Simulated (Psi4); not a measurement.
**INa (Sodium Iodide) at CCSD/def2-TZVPP (core potential)**

Aim: the energy difference between two shapes of INa (Sodium Iodide) at CCSD/def2-TZVPP (core potential), from 2 runs. 

The results are computed with Psi4 1.11.

**1. The system as given**

INa: 2 atoms, total charge 0, spin state singlet. As SMILES, `[Na][I]`. The shape comes from GFN2-xTB, which is rough for such elements, and wasn't checked as a minimum.

Bond lengths: Na1–I2 2.803 Å.

**2. The energy at CCSD/def2-TZVPP (core potential)**

Input file ina.inp:

```
memory 1.6 GB

molecule {
  0 1
  Na
  I 1 2.80312
  symmetry c1
}

set {
  basis           def2-TZVPP
  num_frozen_docc 5
  scf_type        pk
}

energy('ccsd')
```

On the command line:

```bash
$ psi4 -n 1 ina.inp ina.out
```

ina.out (excerpt; [...] marks lines left out):

```text
[...]
    !!!  WARNING: ECP capability is in beta. Please check occupations closely.  !!!
[...]
  Running in c1 symmetry.
[...]
  Nuclear repulsion =   51.914913715520569
[...]
  Multiplicity = 1
[...]
  Nalpha       = 18
  Nbeta        = 18
[...]
    Number of basis functions: 82
[...]
   @RHF iter   2:  -458.56781507059463   -1.43537e-01   4.32137e-03 ADIIS/DIIS
[...]
   @RHF iter  10:  -458.59914269182013   -5.36602e-11   1.01320e-08 DIIS
[...]
  @RHF Final Energy:  -458.59914269182167
[...]
      * MP2 total energy                      = -459.263494104576750
[...]
      * CCSD total energy                     = -459.240849001894503
[...]
```

Wall time 20 s (1 thread of AMD EPYC 7B13 (Zen 3), shared host); peak memory 0.47 GiB.

**3. The distorted shape, same level**

Input file calc.inp:

```
memory 1600 mb

molecule mol {
  0 1
  Na
  I 1 R2

  R2 = 2.798303
  units angstrom
  symmetry c1
}

set globals {
  basis def2-TZVPP
  num_frozen_docc 5
  scf_type pk
}

e, wfn = energy('ccsd', return_wfn=True)
```

On the command line:

```bash
$ psi4 -i calc.inp -o calc.out -n 1
```

calc.out (excerpt; [...] marks lines left out):

```text
[...]
    !!!  WARNING: ECP capability is in beta. Please check occupations closely.  !!!
[...]
  Running in c1 symmetry.
[...]
  Nuclear repulsion =   52.004280070546343
[...]
  Multiplicity = 1
[...]
  Nalpha       = 18
  Nbeta        = 18
[...]
    Number of basis functions: 82
[...]
   @RHF iter   2:  -458.56787632814405   -1.43528e-01   4.32067e-03 ADIIS/DIIS
[...]
   @RHF iter  10:  -458.59917647944081   -5.34897e-11   1.00961e-08 DIIS
[...]
  @RHF Final Energy:  -458.59917647944189
[...]
      * MP2 total energy                      = -459.263553025857334
[...]
      * CCSD total energy                     = -459.240902651833039
[...]
```

Wall time 20 s (1 thread of AMD EPYC 7B13 (Zen 3), shared host); peak memory 0.46 GiB.

**4. Summary of results**

Level: CCSD/def2-TZVPP (core potential), 5 core orbitals frozen.

| quantity | value |
| --- | --- |
| first shape: total energy | -459.24085 Eh |
| first shape: HOMO energy (Hartree–Fock orbitals) | -8.16 eV |
| first shape: LUMO energy (Hartree–Fock orbitals) | -0.58 eV |
| first shape: HOMO–LUMO gap (Hartree–Fock orbitals) | 7.58 eV |
| first shape: correlation energy (5 core orbitals frozen) | -641.7 mEh |
| first shape: T1 diagnostic | 0.006 |
| distorted shape: total energy | -459.24090 Eh |
| distorted shape: HOMO energy (Hartree–Fock orbitals) | -8.17 eV |
| distorted shape: LUMO energy (Hartree–Fock orbitals) | -0.58 eV |
| distorted shape: HOMO–LUMO gap (Hartree–Fock orbitals) | 7.59 eV |
| distorted shape: correlation energy (5 core orbitals frozen) | -641.7 mEh |
| distorted shape: T1 diagnostic | 0.006 |
| energy change with the atoms displaced | -0.001 eV |

In words: With the atoms displaced the energy falls by 0.00 eV (0.1 kJ/mol). The first shape isn't relaxed at this level, so the change isn't measured from a minimum.
